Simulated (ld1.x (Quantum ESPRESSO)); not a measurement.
# A TM potential for dysprosium, from input to tests

Do these settings give a usable potential? It is generated, then checked for transferability, scattering, ghosts and hardness.

Method: ld1.x (Quantum ESPRESSO) 7.5, PBEsol, scalar-relativistic.

**1. The atom and the settings**

Typed settings, in words:

```
element                 : dysprosium (Dy, Z = 66)
type                    : norm-conserving Troullier–Martins (Kleinman–Bylander form)
frozen core             : [Xe]
valence charge          : 12
reference configuration : 4f10 5d0 6s0.5 6p0 (charge +1.5)
partial waves           : 6s (bound): rc 2.45 bohr; 5d (bound, empty): rc 2.40 bohr; 4f (bound): rc 0.75 bohr; 6p (bound, empty): rc 2.85 bohr
local potential         : the p channel
core correction         : a·sin(br)/r model core inside 0.35 bohr
```

An earlier all-electron run gives the scale for the radii.

All-electron outer shells of the reference configuration (PBEsol, scalar-relativistic, ld1.x):

| shell | level (eV) | outermost node (bohr) | outermost maximum (bohr) |
| --- | --- | --- | --- |
| 5s | -59.15 | 0.63 | 1.16 |
| 5p | -35.53 | 0.67 | 1.33 |
| 4f | -13.23 | – | 0.54 |
| 6s | -11.53 | 1.56 | 3.11 |
| 5d | -10.08 | 0.76 | 1.96 |
| 6p | -7.68 | 1.87 | 4.00 |

**2. The generation run**

Dy.in

```
 &input
   title='Dy', zed=66., rel=1, dft='PBESOL', iswitch=3,
   config='[Xe] 4f10 5d0 6s0.5 6p0',
   nld=4, rlderiv=3.10, eminld=-3.0, emaxld=5.0, deld=0.02
 /
 &inputp
   pseudotype=2, tm=.true., lloc=1,
   nlcc=.true., rcore=0.35,
   file_pseudopw='Dy.UPF', file_wfcaegen='ae.wfc', file_wfcncgen='nc.wfc', file_beta='beta', file_chi='chi'
 /
4
6S  1  0   0.50   0.00  2.45  2.45  0.0
5D  3  2   0.00   0.00  2.40  2.40  0.0
4F  4  3  10.00   0.00  0.75  0.75  0.0
6P  2  1   0.00   0.00  2.85  2.85  0.0
 &test
   configts(1)='4f10 5d0 6s0.5 6p0'
 /
```

Launch:

```console
$ ld1.x < Dy.in > Dy.out
```

The output, Dy.out (without the banner and most projector matrices):

```text
     Program LD1 v.7.5
     --------------------------- All-electron run ----------------------------

     Dy
     scalar relativistic calculation

     atomic number is 66.00
     dft =PBESOL   lsd =0 sic =0 latt =0  beta=0.20 tr2=1.0E-14
     Exchange-correlation= PBESOL
                           (   1   4  10   8   0   0   0)
     mesh =1265 r(mesh) = 100.51885 a.u. xmin = -7.00 dx = 0.01250
     1 Ry =  13.60569312 eV, c = 137.03599908

     n l     nl                  e(Ry)          e(Ha)          e(eV)
     1 0     1S 1( 2.00)     -3943.2876     -1971.6438    -53651.1616
     2 0     2S 1( 2.00)      -657.2869      -328.6435     -8942.8439
     2 1     2P 1( 6.00)      -583.3270      -291.6635     -7936.5682
     3 0     3S 1( 2.00)      -146.8595       -73.4298     -1998.1259
     3 1     3P 1( 6.00)      -124.1595       -62.0798     -1689.2766
     4 0     4S 1( 2.00)       -29.6193       -14.8097      -402.9911
     4 1     4P 1( 6.00)       -22.1470       -11.0735      -301.3257
     3 2     3D 1(10.00)       -94.9677       -47.4838     -1292.1007
     5 0     5S 1( 2.00)        -4.3474        -2.1737       -59.1490
     5 1     5P 1( 6.00)        -2.6113        -1.3057       -35.5291
     4 2     4D 1(10.00)       -11.9764        -5.9882      -162.9477
     4 3     4F 1(10.00)        -0.9721        -0.4861       -13.2263
     5 2     5D 1( 0.00)        -0.7409        -0.3705       -10.0806
     6 0     6S 1( 0.50)        -0.8478        -0.4239       -11.5347
     6 1     6P 1( 0.00)        -0.5648        -0.2824        -7.6841

     final scf error:  4.8E-15 reached in  27 iterations

     Etot =  -24305.653565 Ry,  -12152.826783 Ha, -330695.263564 eV

     Ekin =   26223.201730 Ry,   13111.600865 Ha,  356784.835438 eV
     Encl =  -59444.871394 Ry,  -29722.435697 Ha, -808788.677919 eV
     Eh   =    9433.528883 Ry,    4716.764442 Ha,  128349.699052 eV
     Exc  =    -517.512785 Ry,    -258.756392 Ha,   -7041.120135 eV

     normalization and overlap integrals

     s(1S/1S) =  1.000000  <r> =   0.0211  <r2> =    0.0006  r(max) =   0.0134
     s(2S/2S) =  1.000000  <r> =   0.0898  <r2> =    0.0095  r(max) =   0.0760
     s(2P/2P) =  1.000000  <r> =   0.0795  <r2> =    0.0077  r(max) =   0.0614
     s(3S/3S) =  1.000000  <r> =   0.2346  <r2> =    0.0629  r(max) =   0.2145
     s(3P/3P) =  1.000000  <r> =   0.2335  <r2> =    0.0632  r(max) =   0.2118
     s(4S/4S) =  1.000000  <r> =   0.5301  <r2> =    0.3172  r(max) =   0.4955
     s(4P/4P) =  1.000000  <r> =   0.5618  <r2> =    0.3592  r(max) =   0.5145
     s(3D/3D) =  1.000000  <r> =   0.2121  <r2> =    0.0529  r(max) =   0.1734
     s(5S/5S) =  1.000000  <r> =   1.3003  <r2> =    1.9046  r(max) =   1.1593
     s(5P/5P) =  1.000000  <r> =   1.5386  <r2> =    2.6940  r(max) =   1.3302
     s(4D/4D) =  1.000000  <r> =   0.6100  <r2> =    0.4322  r(max) =   0.5341
     s(4F/4F) =  1.000000  <r> =   0.8705  <r2> =    1.0378  r(max) =   0.5408
     s(5D/5D) =  1.000000  <r> =   2.6009  <r2> =    8.0639  r(max) =   1.9598
     s(6S/6S) =  1.000000  <r> =   3.5508  <r2> =   14.1601  r(max) =   3.1122
     s(6P/6P) =  1.000000  <r> =   4.5188  <r2> =   22.9261  r(max) =   3.9962

     ------------------------ End of All-electron run ------------------------

     --------------------- Generating NC pseudopotential ---------------------

      Generating local pot.: lloc=1, matching radius rcloc =   2.8500

      Computing core charge for nlcc:

       r > 0.35 : true rho core
       r < 0.35 : rho core = a sin(br)/r    a= 123.37  b=   5.96

      Integrated core pseudo-charge :  32.11

      Wfc   6S  rcut= 2.424  Using Troullier-Martins method

      Wfc   5D  rcut= 2.424  Using Troullier-Martins method

      Wfc   4F  rcut= 0.749  Using Troullier-Martins method

     ------------------- End of pseudopotential generation -------------------

     [... the all-electron block is printed once more ...]


     Computing logarithmic derivative in   3.09292
     Computing logarithmic derivative in   3.09292
     Computing the partial wave expansion
     R is outside the sphere for l=    0 j= 0.00
       no projector for channel:   1
     R is outside the sphere for l=    2 j= 0.00
     R is outside the sphere for l=    3 j= 0.00

     ---------------------- Testing the pseudopotential ----------------------

     Dy
     scalar relativistic calculation

     atomic number is 66.00   valence charge is 12.00
     dft =PBESOL   lsd =0 sic =0 latt =0  beta=0.20 tr2=1.0E-14
     mesh =1265 r(mesh) = 100.51885 xmin = -7.00 dx = 0.01250

     n l     nl             e AE (Ry)        e PS (Ry)    De AE-PS (Ry)
     4 3     4F   1(10.00)       -0.97212       -0.97156       -0.00056
     3 2     5D   1( 0.00)       -0.74091       -0.74091       -0.00000
     1 0     6S   1( 0.50)       -0.84778       -0.84778       -0.00000
     2 1     6P   1( 0.00)       -0.56477       -0.56477       -0.00000

     eps = 6.6E-15  iter =  8

     Etot =  -24305.653565 Ry,  -12152.826783 Ha, -330695.263564 eV
     Etotps =  -219.492109 Ry,    -109.746054 Ha,   -2986.342271 eV

     Ekin =     391.308868 Ry,     195.654434 Ha,    5324.028379 eV
     Encl =    -257.498781 Ry,    -128.749390 Ha,   -3503.449393 eV
     Ehrt =     111.784642 Ry,      55.892321 Ha,    1520.907528 eV
     Ecxc =    -134.167419 Ry,     -67.083710 Ha,   -1825.440733 eV
     (Ecc =     -99.180132 Ry,     -49.590066 Ha,   -1349.414444 eV)
     Epseu=    -330.919418 Ry,    -165.459709 Ha,   -4502.388053 eV

     ---------------------- End of pseudopotential test ----------------------
```

It took 2.3 s on 1 thread of Neoverse-V1, shared host. (Generation and the later configuration tests together.)

Partial waves on a coarse radial grid (AE all-electron, PS pseudo):

| r (bohr) | 5d AE | 5d PS | 4f AE | 4f PS |
| --- | --- | --- | --- | --- |
| 0.143 | 0.1685 | 0.0017 | 0.2138 | 0.0828 |
| 0.285 | -0.0796 | 0.0128 | 0.7307 | 0.6408 |
| 0.428 | -0.2570 | 0.0412 | 1.0304 | 1.0908 |
| 0.570 | -0.2132 | 0.0900 | 1.0819 | 1.0980 |
| 0.713 | -0.0601 | 0.1591 | 1.0095 | 1.0095 |
| 0.855 | 0.1132 | 0.2425 | 0.8964 | 0.8964 |
| 0.998 | 0.2700 | 0.3332 | 0.7784 | 0.7784 |
| 1.140 | 0.3959 | 0.4208 | 0.6710 | 0.6710 |
| 1.283 | 0.4922 | 0.4989 | 0.5763 | 0.5763 |
| 1.425 | 0.5607 | 0.5611 | 0.4957 | 0.4957 |
| 1.568 | 0.6071 | 0.6063 | 0.4266 | 0.4266 |
| 1.710 | 0.6351 | 0.6347 | 0.3685 | 0.3685 |
| 1.853 | 0.6489 | 0.6488 | 0.3188 | 0.3188 |
| 1.995 | 0.6515 | 0.6515 | 0.2768 | 0.2768 |
| 2.138 | 0.6455 | 0.6455 | 0.2407 | 0.2407 |
| 2.280 | 0.6332 | 0.6332 | 0.2100 | 0.2100 |
| 2.423 | 0.6160 | 0.6160 | 0.1835 | 0.1835 |
| 2.565 | 0.5955 | 0.5955 | 0.1608 | 0.1608 |
| 2.708 | 0.5725 | 0.5725 | 0.1410 | 0.1410 |
| 2.850 | 0.5481 | 0.5481 | 0.1240 | 0.1240 |
| 2.992 | 0.5228 | 0.5228 | 0.1093 | 0.1093 |
| 3.135 | 0.4968 | 0.4968 | 0.0963 | 0.0963 |
| 3.278 | 0.4708 | 0.4708 | 0.0850 | 0.0850 |
| 3.420 | 0.4450 | 0.4450 | 0.0752 | 0.0752 |
| 3.563 | 0.4195 | 0.4195 | 0.0665 | 0.0665 |
| 3.705 | 0.3947 | 0.3947 | 0.0589 | 0.0589 |

(Part 1 of 2 ends here.)
